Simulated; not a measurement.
# Li, Li15 defect cell: relaxing cell and atoms, single point, relaxing the atoms and nudged elastic band

Aim: for Li, Li15 defect cell, 5 runs in a chain (relaxing cell and atoms, single point, relaxing the atoms and nudged elastic band).

Method: DFT PBE, scalar-relativistic, plane waves, PAW.

### Step 1. The starting structure

Symmetry: Im-3m, No. 229, cubic system. Conventional cell: a = 3.470 Å, b = 3.470 Å, c = 3.470 Å, α = 90.00°, β = 90.00°, γ = 90.00°. Around Li (site symmetry m-3m) lie 8 Li at 3.01 Å.

As a file:

```xyz
2
Lattice="3.4700 0.0000 0.0000 0.0000 3.4700 0.0000 0.0000 0.0000 3.4700" Properties=species:S:1:pos:R:3 pbc="T T T"
Li    0.0000    0.0000    0.0000
Li    1.7350    1.7350    1.7350
```

### Step 2. Relaxing cell and atoms: Li, no spin

The input, input.yaml:

```yaml
crystal:
  lattice:
    - [3.47, 0.0, 0.0]
    - [0.0, 3.47, 0.0]
    - [0.0, 0.0, 3.47]
  atoms:
    - { symbol: Li, position: [0.0, 0.0, 0.0] }
    - { symbol: Li, position: [0.5, 0.5, 0.5] }
scf:
  occupations: { method: methfessel_paxton, width: 0.1 }
output:
  forces: true
  stress: true
  eigenvalues: true
  write_density: true
  write_potential: true
  elf: true
  volumetric_format: npy
hamiltonian:
  xc: pbe
kpoints:
  mp_grid: { grid: [20, 20, 20] }
relax:
  f_tol: 0.005
  cell: { stress_tol: 0.02 }
```

The run is started by

```bash
$ dft run input.yaml --threads 4 --pin off --max-ram 14336MiB --backend cpu --events-out ev --progress --plain --runs-dir out
```

The program printed, cut to the lines that bear on the results:

```text
Warning: RAYON_NUM_THREADS=4 ignored (pool sized by the plan → 4); use --threads N
[...]
Pseudopotentials: kind: paw
Pseudopotential: Li, paw, valence charge 3, recommended cutoff 420 eV (normal), Li.paw
Functional definition: PBE
[...]
Crystal: 2 atoms, lattice volume = 41.782 Å³
Basis set: ecut = 420 eV, 799 PW (Γ), exchange–correlation on 48×48×48 points (8 copies of the dense FFT grid, shifted against one another)
Bands: 7, of which v1, the nominal top of the filled ones, is band 3 counted from 1 (2 counted from 0)
Symmetry: 96 space group operations
Space group: Im-3m (ITA 229), of the structure as read, at distance tolerance 3.5e-5 Å
k-points: 286 of 8000
[...]
SCF iter   1: F=—  HF=-409.370837 eV  |F-HF|=—  |Δ(HF+E_count)|=         —  Δρ=1.50e-4  dr2=7.64e-6  ethr=1.77e-3  ⟨swp⟩=4.0  Hψ=13835  notcnv=0
[...]
relax step   1: F+E_penalty+E_count = -409.37077181 eV  Δ(F+E_penalty+E_count) = +0.000e0 eV  max|allowed force component| = 1.820e-29 eV/Å  Δτ_max = 0.0000 Å  P = -0.409 GPa  Ω = 41.782 Å³  (3 SCF iters, dr2 threshold 1.00e-7 eV, accepted)
[...]
relax step   3: F+E_penalty+E_count = -409.37244993 eV  Δ(F+E_penalty+E_count) = -4.026e-4 eV  max|allowed force component| = 7.742e-31 eV/Å  Δτ_max = 0.0000 Å  P = +0.008 GPa  Ω = 40.481 Å³  energy of the carried Pulay correction = +8.738e-6 eV  (3 SCF iters, dr2 threshold 1.05e-7 eV, accepted)
[...]
relax step   4: F+E_penalty+E_count = -409.37243928 eV  Δ(F+E_penalty+E_count) = +1.065e-5 eV  max|allowed force component| = 3.808e-31 eV/Å  Δτ_max = 0.0000 Å  P = +0.008 GPa  Ω = 40.481 Å³  stress off target by 8.23e-3 GPa  SCF on the basis re-selected at this cell (its energy is not [...]
SCF converged after 4 iterations
Stability not checked: this state was not tested for a lower state beside it, because cold or Methfessel-Paxton smearing, or corrected tetrahedra, fill the levels in a way that the test cannot read (fill_not_monotonic; see scf.lower_state_search)
Free energy (F): -409.372439 eV
[...]
E sigma→0 (E₀):  -409.372320 eV
Entropy (-TS):   -0.000478 eV (-0.239 meV/atom)
Fermi energy:    1.046660 eV
[...]
--- Forces (eV/Å), atoms counted from 1 ---
  atom   1  Li     0.00000000    -0.00000000     0.00000000
  atom   2  Li     0.00000000     0.00000000    -0.00000000
[...]
--- Stress (GPa, compression-positive) ---
        0.008229      -0.000000       0.000000
       -0.000000       0.008229      -0.000000
        0.000000      -0.000000       0.008229
  P = ⅓ Tr σ = 0.0082 GPa (0.082 kbar)
--- Band table (eV; the first three rows and the last of 286) ---
  k-point 0: bands = ["-45.4844", "-45.4516", "-2.5480", "6.5553", "6.5553", "6.5553", "8.8088"]
[...]
--- Relaxed structure (3 steps of the walk, 3 accepted, 1 SCFs on fresh bases) ---
  F+E_penalty+E_count = -409.37243928 eV   max|allowed force component| = 3.808e-31 eV/Å   (the final SCF, on the basis selected at the relaxed cell)
  cell:  # Å, volume = 40.4810 Å³
    - [3.433606308177292, 2.246918268451775e-34, 6.0987781572262474e-34]
    - [2.246918268451775e-34, 3.433606308177292, 4.49383653690355e-34]
    - [-8.024708101613483e-34, 4.49383653690355e-34, 3.433606308177292]
  atoms:
    - { symbol: Li, position: [0.0, 0.0, 0.0] }
    - { symbol: Li, position: [0.5, 0.5, 0.5] }
```

Wall time 2.2 s (4 threads of AMD EPYC 9R45 (Zen 5), shared host); peak memory 0.45 GiB.

Step by step:

```
step  energy from step 1 (eV/cell)  largest force component (eV/Å)  pressure (GPa)  volume (Å³)
   1                        0.0000                          0.0000           -0.41        41.78
   2                       -0.0013                          0.0000           -0.20        41.12
   3                       -0.0017                          0.0000            0.01        40.48
   4                       -0.0017                          0.0000            0.01        40.48
```

Step 1 is the start. Step 4 repeats the geometry before it on a plane-wave basis chosen anew for that cell, so its energy need not be comparable with the rows above.

|  | before | after | change |
| --- | --- | --- | --- |
| a (Å) | 3.470 | 3.434 | -1.0 % |
| b (Å) | 3.470 | 3.434 | -1.0 % |
| c (Å) | 3.470 | 3.434 | -1.0 % |
| volume (Å³/atom) | 20.89 | 20.24 | -3.1 % |
| shortest distance (Å) | 3.005 | 2.974 | -1.0 % |
| space group (0.01 Å) | Im-3m | Im-3m | same |

Forces and stress were held to the start's 96 operations: a distortion of lower symmetry was not tested.

Density in a lattice plane of the grid's cell (edges 3.43 and 3.43 Å, at 0.000 of the third edge), which holds Li.

Ten even steps from ' ' (0.05 e/Å³) to '@' (9.47 e/Å³):
```
##**--..                                  ..--**
----..                                      ..--
..                                              
                                                
                                                
                                                
                                                
                                                
                                                
                                                
                                                
                                                
                                                
                                                
                                                
                                                
..                                              
----..                                      ..--
##**--..                                  ..--**
@@%%++::                                  ::++%%
```
Columns run along the first of these edges and rows up along the second, over one cell in 24 and 20 even steps from the bottom left corner. Atoms in the plane (fractional): Li at (0.00, 0.00).

ELF in the same plane.

Ten even steps from '0' (0.03) to '9' (1.00):
```
999710002456665420001799
996300013456665431000369
442000024556665542000024
000000134566666543100000
000001345666666654310000
111123456666666665432111
333445566666666666554433
555556666666666666665555
666666666666666666666666
666666666666666666666666
666666666666666666666666
555556666666666666665555
333445566666666666554433
111123456666666665432111
000001345666666654310000
000000134566666543100000
442000024556665542000024
996300013456665431000369
999710002456665420001799
999720002456665420002799
```
Columns run along the first of these edges and rows up along the second, over one cell in 24 and 20 even steps from the bottom left corner. Atoms in the plane (fractional): Li at (0.00, 0.00).

Both are smooth fields of the valence electrons: close to the nuclei they are not physical.

The highest ELF values outside the cores: 0.66 between the atoms, 1.9 Å from Li.

### Step 3. Single point

It takes the final geometry of step 2: a supercell is built.

The input, input.yaml:

```yaml
crystal:
  lattice:
    - [6.8672126164, 0.0, 0.0]
    - [0.0, 6.8672126164, 0.0]
    - [0.0, 0.0, 6.8672126164]
  atoms:
    - { symbol: Li, position: [0.0, 0.0, 0.0] }
    - { symbol: Li, position: [0.0, 0.0, 0.5] }
    - { symbol: Li, position: [0.0, 0.5, 0.0] }
    - { symbol: Li, position: [0.0, 0.5, 0.5] }
    - { symbol: Li, position: [0.5, 0.0, 0.0] }
    - { symbol: Li, position: [0.5, 0.0, 0.5] }
    - { symbol: Li, position: [0.5, 0.5, 0.0] }
    - { symbol: Li, position: [0.5, 0.5, 0.5] }
    - { symbol: Li, position: [0.25, 0.25, 0.25] }
    - { symbol: Li, position: [0.25, 0.25, 0.75] }
    - { symbol: Li, position: [0.25, 0.75, 0.25] }
    - { symbol: Li, position: [0.25, 0.75, 0.75] }
    - { symbol: Li, position: [0.75, 0.25, 0.25] }
    - { symbol: Li, position: [0.75, 0.25, 0.75] }
    - { symbol: Li, position: [0.75, 0.75, 0.25] }
    - { symbol: Li, position: [0.75, 0.75, 0.75] }
scf:
  occupations: { method: methfessel_paxton, width: 0.1 }
output:
  forces: true
  stress: true
  eigenvalues: true
hamiltonian:
  xc: pbe
kpoints:
  mp_grid: { grid: [8, 8, 8] }
```

The run is started by

```bash
$ dft run input.yaml --threads 4 --pin off --max-ram 14336MiB --backend cpu --events-out ev --progress --plain --runs-dir out
```

The program printed, cut to the lines that bear on the results:

```text
Warning: RAYON_NUM_THREADS=4 ignored (pool sized by the plan → 4); use --threads N
[...]
[... 3 set-up lines as earlier in the session ...]
[...]
Crystal: 16 atoms, lattice volume = 323.848 Å³
Basis set: ecut = 420 eV, 6355 PW (Γ), exchange–correlation on 96×96×96 points (8 copies of the dense FFT grid, shifted against one another)
Bands: 40, of which v1, the nominal top of the filled ones, is band 24 counted from 1 (23 counted from 0)
Symmetry: 768 space group operations
Space group: Im-3m (ITA 229), of the structure as read, at distance tolerance 6.9e-5 Å
k-points: 35 of 512
[...]
SCF iter   1: F=—  HF=-3274.994784 eV  |F-HF|=—  |Δ(HF+E_count)|=         —  Δρ=1.40e-4  dr2=4.53e-5  ethr=1.77e-3  ⟨swp⟩=9.7  Hψ=7218  notcnv=0  defer=29
[...]
Free energy (F): -3274.992819 eV
[...]
E sigma→0 (E₀):  -3274.992187 eV
Entropy (-TS):   -0.002527 eV (-0.158 meV/atom)
Fermi energy:    1.038621 eV
[...]
--- Forces (eV/Å), atoms counted from 1 ---
  atom   1  Li     0.00000000     0.00000000    -0.00000000
  atom   2  Li     0.00000000    -0.00000000     0.00000000
  atom   3  Li     0.00000000     0.00000000    -0.00000000
  atom   4  Li    -0.00000000     0.00000000     0.00000000
  atom   5  Li     0.00000000     0.00000000     0.00000000
  atom   6  Li     0.00000000     0.00000000     0.00000000
  atom   7  Li     0.00000000    -0.00000000    -0.00000000
  atom   8  Li    -0.00000000    -0.00000000     0.00000000
[...]
--- Stress (GPa, compression-positive) ---
        0.003657       0.000000      -0.000000
        0.000000       0.003657       0.000000
       -0.000000       0.000000       0.003657
  P = ⅓ Tr σ = 0.0037 GPa (0.037 kbar)
--- Band table (eV; the first three rows and the last of 35) ---
[...]
```

It took 2.9 s on 4 threads of AMD EPYC 9R45 (Zen 5), shared host; peak memory 0.9 GiB.

### Step 4. Relaxing the atoms: Li15 defect cell

It takes the final geometry of step 3: 1 atom is removed.

Edit input.yaml of step 3 so:

```diff
@@ -6,3 +6,2 @@
   atoms:
-    - { symbol: Li, position: [0.0, 0.0, 0.0] }
     - { symbol: Li, position: [0.0, 0.0, 0.5] }
@@ -26,3 +25,3 @@
   forces: true
-  stress: true
+  stress: false
   eigenvalues: true
@@ -32 +31,4 @@
   mp_grid: { grid: [8, 8, 8] }
+relax:
+  f_tol: 0.01
+  adjacent_minimum: "off"
```

The run is started by

```bash
$ dft run input.yaml --threads 4 --pin off --max-ram 14336MiB --backend cpu --events-out ev --progress --plain --runs-dir out
```

The program printed, cut to the lines that bear on the results:

```text
Warning: RAYON_NUM_THREADS=4 ignored (pool sized by the plan → 4); use --threads N
[...]
[... 3 set-up lines as earlier in the session ...]
[...]
Crystal: 15 atoms, lattice volume = 323.848 Å³
Basis set: ecut = 420 eV, 6355 PW (Γ), exchange–correlation on 96×96×96 points (8 copies of the dense FFT grid, shifted against one another)
Bands: 38, of which v1, the nominal top of the filled ones, is band 23 counted from 1 (22 counted from 0)
Symmetry: 48 space group operations
Space group: Pm-3m (ITA 221), of the structure as read, at distance tolerance 6.9e-5 Å
k-points: 35 of 512
[...]
SCF iter   1: F=—  HF=-3069.695725 eV  |F-HF|=—  |Δ(HF+E_count)|=         —  Δρ=3.92e-4  dr2=1.11e-3  ethr=1.77e-3  ⟨swp⟩=10.4  Hψ=7970  notcnv=0  defer=21
[...]
    - { symbol: Li, position: [0.49999999999999994, -6.736254616937349e-20, -1.6840636542343353e-19] }
    - { symbol: Li, position: [0.49999999999999994, -6.736254616937333e-20, 0.49999999999999994] }
    - { symbol: Li, position: [0.49999999999999994, 0.49999999999999994, -1.6840636542343353e-19] }
    - { symbol: Li, position: [0.49999999999999994, 0.49999999999999994, 0.49999999999999994] }
    - { symbol: Li, position: [0.2403768468262323, 0.2403768468262323, 0.2403768468262323] }
    - { symbol: Li, position: [0.2403768468262323, 0.2403768468262323, 0.7596231531737675] }
    - { symbol: Li, position: [0.2403768468262323, 0.7596231531737675, 0.2403768468262323] }
    - { symbol: Li, position: [0.2403768468262323, 0.7596231531737675, 0.7596231531737675] }
    - { symbol: Li, position: [0.7596231531737675, 0.2403768468262323, 0.2403768468262323] }
    - { symbol: Li, position: [0.7596231531737675, 0.2403768468262323, 0.7596231531737676] }
    - { symbol: Li, position: [0.7596231531737675, 0.7596231531737675, 0.2403768468262323] }
    - { symbol: Li, position: [0.7596231531737675, 0.7596231531737675, 0.7596231531737675] }
```

Run time: 6.4 s. Hardware: 4 threads of AMD EPYC 9R45 (Zen 5), shared host; peak memory 0.89 GiB.

The steps of the relaxation:

| step | energy from step 1 (eV/cell) | largest force component (eV/Å) |
| --- | --- | --- |
| 1 | 0.0000 | 0.0472 |
| 2 | -0.0325 | 0.0165 |
| 3 | -0.0371 | 0.0005 |

Step 1 is the start.

### Step 5. Relaxing the atoms

It takes the final geometry of step 3: 1 atom is removed; 1 atom is set at new places.

Edit input.yaml of step 4 so:

```diff
@@ -13,3 +13,3 @@
     - { symbol: Li, position: [0.5, 0.5, 0.5] }
-    - { symbol: Li, position: [0.25, 0.25, 0.25] }
+    - { symbol: Li, position: [0.0, 0.0, 0.0] }
     - { symbol: Li, position: [0.25, 0.25, 0.75] }
```

The run is started by

```bash
$ dft run input.yaml --threads 4 --pin off --max-ram 14336MiB --backend cpu --events-out ev --progress --plain --runs-dir out
```

The program printed, cut to the lines that bear on the results:

```text
Warning: RAYON_NUM_THREADS=4 ignored (pool sized by the plan → 4); use --threads N
[...]
[... 3 set-up lines as earlier in the session ...]
[...]
Crystal: 15 atoms, lattice volume = 323.848 Å³
Basis set: ecut = 420 eV, 6355 PW (Γ), exchange–correlation on 96×96×96 points (8 copies of the dense FFT grid, shifted against one another)
Bands: 38, of which v1, the nominal top of the filled ones, is band 23 counted from 1 (22 counted from 0)
[... 2 set-up lines as earlier in the session ...]
k-points: 35 of 512
[...]
SCF iter   1: F=—  HF=-3069.695711 eV  |F-HF|=—  |Δ(HF+E_count)|=         —  Δρ=3.91e-4  dr2=1.11e-3  ethr=1.77e-3  ⟨swp⟩=10.3  Hψ=7893  notcnv=0  defer=18
[...]
    - { symbol: Li, position: [0.4903749643250652, 0.009625035674934706, 0.009625035674934706] }
    - { symbol: Li, position: [0.4903749643250652, 0.009625035674934704, 0.4903749643250652] }
    - { symbol: Li, position: [0.4903749643250652, 0.4903749643250652, 0.009625035674934706] }
    - { symbol: Li, position: [0.4903749643250652, 0.4903749643250652, 0.4903749643250652] }
    - { symbol: Li, position: [0.009625035674934706, 0.009625035674934706, 0.009625035674934706] }
    - { symbol: Li, position: [0.24999999999999997, 0.24999999999999997, 0.7499999999999999] }
    - { symbol: Li, position: [0.24999999999999997, 0.7499999999999999, 0.24999999999999997] }
    - { symbol: Li, position: [0.24999999999999997, 0.7499999999999999, 0.7499999999999999] }
    - { symbol: Li, position: [0.7499999999999999, 0.24999999999999997, 0.24999999999999997] }
    - { symbol: Li, position: [0.7499999999999999, 0.24999999999999997, 0.7499999999999999] }
    - { symbol: Li, position: [0.7499999999999999, 0.7499999999999999, 0.24999999999999997] }
    - { symbol: Li, position: [0.7499999999999999, 0.7499999999999999, 0.7499999999999999] }
```

Run time: 7.7 s. Hardware: 4 threads of AMD EPYC 9R45 (Zen 5), shared host; peak memory 0.89 GiB.

Step by step:

```
step  E - E(step 1) (eV/cell)  largest force component (eV/Å)
   1                   0.0000                          0.0472
   2                  -0.0325                          0.0165
   3                  -0.0371                          0.0005
```

Step 1 is the start.

### Step 6. Nudged elastic band

It takes the final geometry of step 4.

The input, input.yaml:

```yaml
crystal:
  lattice:
    - [6.8672126164, 0.0, 0.0]
    - [0.0, 6.8672126164, 0.0]
    - [0.0, 0.0, 6.8672126164]
  atoms:
    - { symbol: Li, position: [0.0, 0.0, 0.5] }
    - { symbol: Li, position: [0.0, 0.5, 0.0] }
    - { symbol: Li, position: [0.0, 0.5, 0.5] }
    - { symbol: Li, position: [0.5, 0.0, 0.0] }
    - { symbol: Li, position: [0.5, 0.0, 0.5] }
    - { symbol: Li, position: [0.5, 0.5, 0.0] }
    - { symbol: Li, position: [0.5, 0.5, 0.5] }
    - { symbol: Li, position: [0.2403768468, 0.2403768468, 0.2403768468] }
    - { symbol: Li, position: [0.2403768468, 0.2403768468, 0.7596231532] }
    - { symbol: Li, position: [0.2403768468, 0.7596231532, 0.2403768468] }
    - { symbol: Li, position: [0.2403768468, 0.7596231532, 0.7596231532] }
    - { symbol: Li, position: [0.7596231532, 0.2403768468, 0.2403768468] }
    - { symbol: Li, position: [0.7596231532, 0.2403768468, 0.7596231532] }
    - { symbol: Li, position: [0.7596231532, 0.7596231532, 0.2403768468] }
    - { symbol: Li, position: [0.7596231532, 0.7596231532, 0.7596231532] }
scf:
  occupations: { method: methfessel_paxton, width: 0.1 }
output:
  forces: true
  stress: false
  eigenvalues: true
hamiltonian:
  xc: pbe
kpoints:
  mp_grid: { grid: [8, 8, 8] }
neb:
  images: 5
  f_tol: 0.02
  final_atoms:
    - { symbol: Li, position: [0.0096250357, 0.0096250357, 0.4903749643] }
    - { symbol: Li, position: [0.0096250357, 0.4903749643, 0.0096250357] }
    - { symbol: Li, position: [0.0096250357, 0.4903749643, 0.4903749643] }
    - { symbol: Li, position: [0.4903749643, 0.0096250357, 0.0096250357] }
    - { symbol: Li, position: [0.4903749643, 0.0096250357, 0.4903749643] }
    - { symbol: Li, position: [0.4903749643, 0.4903749643, 0.0096250357] }
    - { symbol: Li, position: [0.4903749643, 0.4903749643, 0.4903749643] }
    - { symbol: Li, position: [0.0096250357, 0.0096250357, 0.0096250357] }
    - { symbol: Li, position: [0.25, 0.25, 0.75] }
    - { symbol: Li, position: [0.25, 0.75, 0.25] }
    - { symbol: Li, position: [0.25, 0.75, 0.75] }
    - { symbol: Li, position: [0.75, 0.25, 0.25] }
    - { symbol: Li, position: [0.75, 0.25, 0.75] }
    - { symbol: Li, position: [0.75, 0.75, 0.25] }
    - { symbol: Li, position: [0.75, 0.75, 0.75] }
```

The run is started by

```bash
$ dft run input.yaml --threads 4 --pin off --max-ram 14336MiB --backend cpu --events-out ev --progress --plain --runs-dir out
```

The program printed, cut to the lines that bear on the results:

```text
Warning: neb: disabling space-group detection — the band's intermediate images generally break the endpoint symmetry, so no spatial operation reduces the k-mesh or symmetrises the density, except that a semilocal band can use its path's symmetry ahead of convergence; time reversal is [...]
Warning: RAYON_NUM_THREADS=4 ignored (pool sized by the plan → 4); use --threads N
[...]
[... 3 set-up lines as earlier in the session ...]
[...]
parallel-image band execution: 3 concurrent image workers
NEB image 0
Crystal: 15 atoms, lattice volume = 323.848 Å³
Basis set: ecut = 420 eV, 6355 PW (Γ), exchange–correlation on 96×96×96 points (8 copies of the dense FFT grid, shifted against one another)
Bands: 38, of which v1, the nominal top of the filled ones, is band 23 counted from 1 (22 counted from 0)
Symmetry: 1 space group operations
k-points: 260 of 512 (time reversal used)
[...]
SCF iter   1: F=—  HF=-3069.733566 eV  |F-HF|=—  |Δ(HF+E_count)|=         —  Δρ=4.75e-4  dr2=2.57e-3  ethr=1.77e-3  ⟨swp⟩=10.4  Hψ=58871  notcnv=0  defer=202
[...]
NEB image 6
[...]
NEB end point (image 0): max|allowed force component| = 4.844e-4 eV/Å (the criterion of neb.relax_end_points is 1.000e-2)
NEB end point (image 6): max|allowed force component| = 4.969e-4 eV/Å (the criterion of neb.relax_end_points is 1.000e-2)
NEB image 1
[...]
NEB image 2
[...]
SCF iter   6: F=—  HF=-3069.570151 eV  |F-HF|=—  |Δ(HF+E_count)|=   1.05e-6  S|Δr|=    0.00e0  Δρ=8.48e-6  dr2=1.15e-6  ethr=1.13e-8  ⟨swp⟩=1.0  Hψ=7888  notcnv=0  defer=271
```

(Part 1 of 2 ends here.)
